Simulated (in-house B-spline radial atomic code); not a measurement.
**Np⁷¹⁺: excited configurations in jj coupling**

Wanted: excitation energies of Np⁷¹⁺ as differences of total energies (ΔSCF).

Method: Dirac-Hartree-Fock, average of configuration, Fermi nucleus, basis-set limit. Code: in-house B-spline radial atomic code version 1.

## (1) The atom as given

```
element       : neptunium (Z = 93)
charge        : +71
electrons     : 22
configuration : 1s2 2s2 2p6 3s2 3p6 3d-4
Hamiltonian   : Dirac-Coulomb
nucleus       : Fermi, rms radius 5.744 fm
```

In configurations, a minus sign after the shell means j = l − 1/2 and a plus sign j = l + 1/2; the count of electrons follows.

Settings of the run:

```ini
Z = 93
electrons = 22.0
configuration = 1s2 2s2 2p6 3s2 3p6 3d-4
hamiltonian = dirac
method = hf
spin_polarised = False
nucleus = fermi
rms_radius = 5.743554869145866
mass_number = 237
atomic_mass = 237.04817164
speed_of_light = 137.035999084
```

This reference run was done before. Its total energy is -23273.668699 hartree, and its levels are (the highest eight at most):

| orbital | occupation | energy (eV) | <r> (bohr) |
| --- | --- | --- | --- |
| 1s1/2 | 2 | -125134.0 | 0.01344 |
| 2s1/2 | 2 | -28043.0 | 0.05527 |
| 2p1/2 | 2 | -27274.7 | 0.04476 |
| 2p3/2 | 4 | -23155.8 | 0.05482 |
| 3s1/2 | 2 | -10691.0 | 0.1389 |
| 3p1/2 | 2 | -10390.5 | 0.1297 |
| 3p3/2 | 4 | -9297.04 | 0.1459 |
| 3d3/2 | 4 | -8900.62 | 0.1244 |

## (2) 1s2 2s2 2p6 3s2 3p-1 3p+4 3d+4 7s1

Changes to the settings of step 1:

```diff
@@ -2,3 +2,3 @@
 electrons = 22.0
-configuration = 1s2 2s2 2p6 3s2 3p6 3d-4
+configuration = 1s2 2s2 2p6 3s2 3p-1 3p+4 3d+4 7s1
 hamiltonian = dirac
```

The program writes no log. Results of the run, from its result record (rounded, main fields):

```text
{
  "status": "converged",
  "iterations": 7,
  "energy [hartree]": {"total": -22921.058452, "kinetic": 29141.2294734, "nuclear": -54299.8641983, "coulomb": 2489.76677791, "exact_exchange": -252.190505046},
  "breit [hartree]": {"gaunt": 36.76794, "retardation": -3.587269, "frequency_dependence": -1.043556},
  "qed [hartree]": {"self_energy": 35.10821, "uehling": -8.926098, "wichmann_kroll": 0.48074},
  "total_with_corrections [hartree]": -22862.2236533,
  "orbitals [hartree, bohr; first row names the columns]": [
    ["name", "occ", "eps", "<r>"],
    ["1s1/2", 2.0, -4609.1019, 0.013435],
    ["2s1/2", 2.0, -1038.7686, 0.055198],
    ["2p1/2", 2.0, -1009.5234, 0.044677],
    ["2p3/2", 4.0, -859.9203, 0.054771],
    ["3s1/2", 2.0, -397.74297, 0.13834],
    ["3p1/2", 1.0, -385.81156, 0.12926],
    ["3p3/2", 4.0, -347.4613, 0.14495],
    ["3d5/2", 4.0, -324.46667, 0.12834],
    ["7s1/2", 1.0, -60.003878, 0.89925]
  ],
  "sum_r [bohr^k]": {"-1": 584.0257, "1": 2.844042, "2": 1.167664},
  "energy_minus_base [hartree]": 352.610247,
  "energy_minus_base_with_corrections [hartree]": 351.141667
}
```

Run time: 0.36 s. Hardware: 1 thread, shared host.

energy_minus_base is the energy less that of the reference run.

## (3) Run with 1s2 2s2 2p6 3s2 3p-2 3p+3 3d+4 7d-1

Changes to the settings of step 2:

```diff
@@ -2,3 +2,3 @@
 electrons = 22.0
-configuration = 1s2 2s2 2p6 3s2 3p-1 3p+4 3d+4 7s1
+configuration = 1s2 2s2 2p6 3s2 3p-2 3p+3 3d+4 7d-1
 hamiltonian = dirac
```

Result record:

```text
{
  "status": "converged",
  "iterations": 7,
  "energy [hartree]": {"total": -22954.2817193, "kinetic": 29276.6985232, "nuclear": -54482.2240167, "coulomb": 2503.6033181, "exact_exchange": -252.35954386},
  "breit [hartree]": {"gaunt": 37.09043, "retardation": -3.582801, "frequency_dependence": -0.9726591},
  "qed [hartree]": {"self_energy": 35.07981, "uehling": -8.942673, "wichmann_kroll": 0.4818868},
  "total_with_corrections [hartree]": -22895.0932458,
  "orbitals [hartree, bohr; first row names the columns]": [
    ["name", "occ", "eps", "<r>"],
    ["1s1/2", 2.0, -4607.5724, 0.013436],
    ["2s1/2", 2.0, -1037.9721, 0.055216],
    ["2p1/2", 2.0, -1009.1525, 0.044638],
    ["2p3/2", 4.0, -858.96751, 0.054835],
    ["3s1/2", 2.0, -397.3918, 0.1384],
    ["3p1/2", 2.0, -385.10409, 0.1294],
    ["3p3/2", 3.0, -347.24427, 0.14499],
    ["3d5/2", 4.0, -323.86283, 0.12843],
    ["7d3/2", 1.0, -55.598004, 0.92869]
  ],
  "sum_r [bohr^k]": {"-1": 585.9867, "1": 2.858879, "2": 1.230632},
  "energy_minus_base [hartree]": 319.38698,
  "energy_minus_base_with_corrections [hartree]": 318.272075
}
```

Run time: 0.4 s. Hardware: 1 thread, shared host.

## (4) 1s2 2s2 2p6 3s2 3p-2 3p+3 3d-4 3d+1

Changes to the settings of step 3:

```diff
@@ -2,3 +2,3 @@
 electrons = 22.0
-configuration = 1s2 2s2 2p6 3s2 3p-2 3p+3 3d+4 7d-1
+configuration = 1s2 2s2 2p6 3s2 3p-2 3p+3 3d-4 3d+1
 hamiltonian = dirac
```

Result record:

```text
{
  "status": "converged",
  "iterations": 7,
  "energy [hartree]": {"total": -23249.9686327, "kinetic": 29635.7681132, "nuclear": -55276.3356817, "coulomb": 2654.10733759, "exact_exchange": -263.508401755},
  "breit [hartree]": {"gaunt": 38.00151, "retardation": -3.645416, "frequency_dependence": -0.9535827},
  "qed [hartree]": {"self_energy": 34.9996, "uehling": -8.937118, "wichmann_kroll": 0.4815947},
  "total_with_corrections [hartree]": -23189.9875818,
  "orbitals [hartree, bohr; first row names the columns]": [
    ["name", "occ", "eps", "<r>"],
    ["1s1/2", 2.0, -4598.9347, 0.013436],
    ["2s1/2", 2.0, -1030.0339, 0.055266],
    ["2p1/2", 2.0, -1001.9345, 0.044745],
    ["2p3/2", 4.0, -850.42552, 0.054867],
    ["3s1/2", 2.0, -392.16536, 0.13896],
    ["3p1/2", 2.0, -381.3629, 0.12982],
    ["3p3/2", 3.0, -341.55896, 0.14587],
    ["3d3/2", 4.0, -326.53612, 0.12457],
    ["3d5/2", 1.0, -317.98362, 0.12933]
  ],
  "sum_r [bohr^k]": {"-1": 594.5255, "1": 2.049115, "2": 0.2768521},
  "energy_minus_base [hartree]": 23.7000667,
  "energy_minus_base_with_corrections [hartree]": 23.3777389
}
```

It took 0.4 s on 1 thread, shared host.

Radial density 4πr²n(r) and radial functions P(r) = rR(r):

| r (bohr) | 4πr²n | 3p3/2 | 3d5/2 |
| --- | --- | --- | --- |
| 0.000953 | 22.61 | 0.0119 | 0.0001 |
| 0.00133 | 34.54 | 0.0219 | 0.0002 |
| 0.00185 | 51.05 | 0.0398 | 0.0004 |
| 0.00257 | 72.48 | 0.0713 | 0.0010 |
| 0.00358 | 97.85 | 0.1268 | 0.0026 |
| 0.00498 | 122.8 | 0.2207 | 0.0065 |
| 0.00693 | 140.2 | 0.3741 | 0.0160 |
| 0.00965 | 142.7 | 0.6112 | 0.0388 |
| 0.0134 | 131.4 | 0.9418 | 0.0906 |
| 0.0187 | 122.8 | 1.3470 | 0.2054 |
| 0.0260 | 138.1 | 1.6958 | 0.4353 |
| 0.0362 | 165.2 | 1.7326 | 0.8545 |
| 0.0504 | 155.2 | 1.1061 | 1.5049 |
| 0.0702 | 111.4 | -0.3307 | 2.2880 |
| 0.0977 | 102.7 | -2.0508 | 2.8441 |
| 0.136 | 98.88 | -2.8926 | 2.6903 |
| 0.189 | 44.63 | -2.2122 | 1.7548 |
| 0.263 | 6.262 | -0.8982 | 0.6815 |
| 0.367 | 0.1794 | -0.1608 | 0.1262 |
| 0.511 | 0.0006381 | -0.0098 | 0.0085 |

On the record's full grid the radial density has clear maxima near r = 0.0082, 0.043, 0.12 bohr.

## (5) Run with 1s2 2s2 2p6 3s2 3p6 3d+3 7p+1

Changes to the settings of step 4:

```diff
@@ -2,3 +2,3 @@
 electrons = 22.0
-configuration = 1s2 2s2 2p6 3s2 3p-2 3p+3 3d-4 3d+1
+configuration = 1s2 2s2 2p6 3s2 3p6 3d+3 7p+1
 hamiltonian = dirac
```

Result record:

```text
{
  "status": "converged",
  "iterations": 7,
  "energy [hartree]": {"total": -22978.9116795, "kinetic": 29320.9637231, "nuclear": -54542.1187903, "coulomb": 2497.68297693, "exact_exchange": -255.439589184},
  "breit [hartree]": {"gaunt": 37.40115, "retardation": -3.630976, "frequency_dependence": -1.026776},
  "qed [hartree]": {"self_energy": 35.16064, "uehling": -8.943134, "wichmann_kroll": 0.4819817},
  "total_with_corrections [hartree]": -22919.4341224,
  "orbitals [hartree, bohr; first row names the columns]": [
    ["name", "occ", "eps", "<r>"],
    ["1s1/2", 2.0, -4607.238, 0.013437],
    ["2s1/2", 2.0, -1038.5587, 0.055221],
    ["2p1/2", 2.0, -1009.5805, 0.044655],
    ["2p3/2", 4.0, -859.56813, 0.054784],
    ["3s1/2", 2.0, -398.15821, 0.13831],
    ["3p1/2", 2.0, -385.62766, 0.12932],
    ["3p3/2", 4.0, -347.39291, 0.14497],
    ["3d5/2", 3.0, -324.58666, 0.12831],
    ["7p3/2", 1.0, -56.737935, 0.93746]
  ],
  "sum_r [bohr^k]": {"-1": 586.6308, "1": 2.883301, "2": 1.248886},
  "energy_minus_base [hartree]": 294.75702,
  "energy_minus_base_with_corrections [hartree]": 293.931198
}
```

It took 0.36 s on 1 thread, shared host.

## (6) Run with 1s2 2s2 2p6 3s2 3p-2 3p+3 3d-3 3d+1 5f-1

Changes to the settings of step 5:

```diff
@@ -2,3 +2,3 @@
 electrons = 22.0
-configuration = 1s2 2s2 2p6 3s2 3p6 3d+3 7p+1
+configuration = 1s2 2s2 2p6 3s2 3p-2 3p+3 3d-3 3d+1 5f-1
 hamiltonian = dirac
```

Result record:

```text
{
  "status": "converged",
  "iterations": 7,
  "energy [hartree]": {"total": -23030.3061919, "kinetic": 29402.9656753, "nuclear": -54727.2921147, "coulomb": 2546.24195721, "exact_exchange": -252.22170965},
  "breit [hartree]": {"gaunt": 37.53148, "retardation": -3.588834, "frequency_dependence": -0.9551551},
  "qed [hartree]": {"self_energy": 35.01884, "uehling": -8.941286, "wichmann_kroll": 0.4818164},
  "total_with_corrections [hartree]": -22970.724797,
  "orbitals [hartree, bohr; first row names the columns]": [
    ["name", "occ", "eps", "<r>"],
    ["1s1/2", 2.0, -4604.9168, 0.013436],
    ["2s1/2", 2.0, -1035.5849, 0.055231],
    ["2p1/2", 2.0, -1007.4717, 0.044703],
    ["2p3/2", 4.0, -856.04442, 0.05482],
    ["3s1/2", 2.0, -395.67328, 0.13851],
    ["3p1/2", 2.0, -384.74781, 0.12938],
    ["3p3/2", 3.0, -344.98739, 0.14525],
    ["3d3/2", 3.0, -330.55506, 0.12392],
    ["3d5/2", 1.0, -321.91543, 0.12863],
    ["5f5/2", 1.0, -106.77649, 0.42057]
  ],
  "sum_r [bohr^k]": {"-1": 588.6219, "1": 2.338481, "2": 0.4581432},
  "energy_minus_base [hartree]": 243.362507,
  "energy_minus_base_with_corrections [hartree]": 242.640524
}
```

It took 0.47 s on 1 thread, shared host.

## (7) 1s2 2s2 2p6 3s2 3p6 3d+4

Changes to the settings of step 6:

```diff
@@ -2,3 +2,3 @@
 electrons = 22.0
-configuration = 1s2 2s2 2p6 3s2 3p-2 3p+3 3d-3 3d+1 5f-1
+configuration = 1s2 2s2 2p6 3s2 3p6 3d+4
 hamiltonian = dirac
```

Result record:

```text
{
  "status": "converged",
  "iterations": 7,
  "energy [hartree]": {"total": -23241.4144247, "kinetic": 29580.2192434, "nuclear": -55186.2704437, "coulomb": 2628.52509739, "exact_exchange": -263.888321805},
  "breit [hartree]": {"gaunt": 37.69307, "retardation": -3.684758, "frequency_dependence": -1.026238},
  "qed [hartree]": {"self_energy": 35.15198, "uehling": -8.939151, "wichmann_kroll": 0.4817632},
  "total_with_corrections [hartree]": -23181.7030491,
  "orbitals [hartree, bohr; first row names the columns]": [
    ["name", "occ", "eps", "<r>"],
    ["1s1/2", 2.0, -4600.2124, 0.013437],
    ["2s1/2", 2.0, -1031.7819, 0.055251],
    ["2p1/2", 2.0, -1002.6143, 0.044674],
    ["2p3/2", 4.0, -852.89195, 0.054835],
    ["3s1/2", 2.0, -393.29544, 0.13877],
    ["3p1/2", 2.0, -380.45097, 0.12983],
    ["3p3/2", 4.0, -342.79782, 0.14557],
    ["3d5/2", 4.0, -319.32708, 0.12901]
  ],
  "sum_r [bohr^k]": {"-1": 593.5571, "1": 2.081621, "2": 0.2864174},
  "energy_minus_base [hartree]": 32.2542747,
  "energy_minus_base_with_corrections [hartree]": 31.6622716
}
```

It took 0.27 s on 1 thread, shared host.

## (8) Run with 1s2 2s2 2p6 3s2 3p6 3d-1 3d+3

Changes to the settings of step 7:

```diff
@@ -2,3 +2,3 @@
 electrons = 22.0
-configuration = 1s2 2s2 2p6 3s2 3p6 3d+4
+configuration = 1s2 2s2 2p6 3s2 3p6 3d-1 3d+3
 hamiltonian = dirac
```

Result record:

```text
{
  "status": "converged",
  "iterations": 7,
  "energy [hartree]": {"total": -23249.2843899, "kinetic": 29604.6947009, "nuclear": -55223.2168692, "coulomb": 2628.79539446, "exact_exchange": -259.557616044},
  "breit [hartree]": {"gaunt": 37.78054, "retardation": -3.685936, "frequency_dependence": -1.02042},
  "qed [hartree]": {"self_energy": 35.1323, "uehling": -8.93874, "wichmann_kroll": 0.4817424},
  "total_with_corrections [hartree]": -23189.5002098,
  "orbitals [hartree, bohr; first row names the columns]": [
    ["name", "occ", "eps", "<r>"],
    ["1s1/2", 2.0, -4599.8092, 0.013437],
    ["2s1/2", 2.0, -1031.4794, 0.055256],
    ["2p1/2", 2.0, -1002.545, 0.044696],
    ["2p3/2", 4.0, -852.41031, 0.054831],
    ["3s1/2", 2.0, -393.19423, 0.1388],
    ["3p1/2", 2.0, -380.80113, 0.12981],
    ["3p3/2", 4.0, -342.51441, 0.14564],
    ["3d3/2", 1.0, -327.20921, 0.12434],
    ["3d5/2", 3.0, -319.16014, 0.12907]
  ],
  "sum_r [bohr^k]": {"-1": 593.9543, "1": 2.07742, "2": 0.2853039},
  "energy_minus_base [hartree]": 24.3843095,
  "energy_minus_base_with_corrections [hartree]": 23.8651109
}
```

Wall time 0.34 s (1 thread, shared host).

## (9) The excitation energies

| net move | configuration | energy above the reference (eV) | with Breit, QED, recoil (eV) | largest <r> (bohr) |
| --- | --- | --- | --- | --- |
| 3p3/2 → 3d5/2 | 1s2 2s2 2p6 3s2 3p-2 3p+3 3d-4 3d+1 | 644.91 | 636.14 | 0.146 |
| 3×3d3/2 → 3×3d5/2 | 1s2 2s2 2p6 3s2 3p6 3d-1 3d+3 | 663.53 | 649.40 | 0.146 |
| 4×3d3/2 → 4×3d5/2 | 1s2 2s2 2p6 3s2 3p6 3d+4 | 877.68 | 861.57 | 0.146 |
| 3d3/2, 3p3/2 → 3d5/2, 5f5/2 | 1s2 2s2 2p6 3s2 3p-2 3p+3 3d-3 3d+1 5f-1 | 6622.23 | 6602.59 | 0.421 |
| 4×3d3/2 → 3×3d5/2, 7p3/2 | 1s2 2s2 2p6 3s2 3p6 3d+3 7p+1 | 8020.75 | 7998.28 | 0.937 |
| 4×3d3/2, 3p3/2 → 4×3d5/2, 7d3/2 | 1s2 2s2 2p6 3s2 3p-2 3p+3 3d+4 7d-1 | 8690.96 | 8660.62 | 0.929 |
| 4×3d3/2, 3p1/2 → 4×3d5/2, 7s | 1s2 2s2 2p6 3s2 3p-1 3p+4 3d+4 7s1 | 9595.01 | 9555.05 | 0.899 |

**Reading.** The energies run from 644.91 eV (3p3/2 → 3d5/2) to 9595.01 eV (4×3d3/2, 3p1/2 → 4×3d5/2, 7s). Koopmans' estimate of the ionisation threshold is 8900.62 eV; 1 configuration exceeds it by over 2 % and could autoionise. These are averages over configurations, without correlation, not spectroscopic levels.
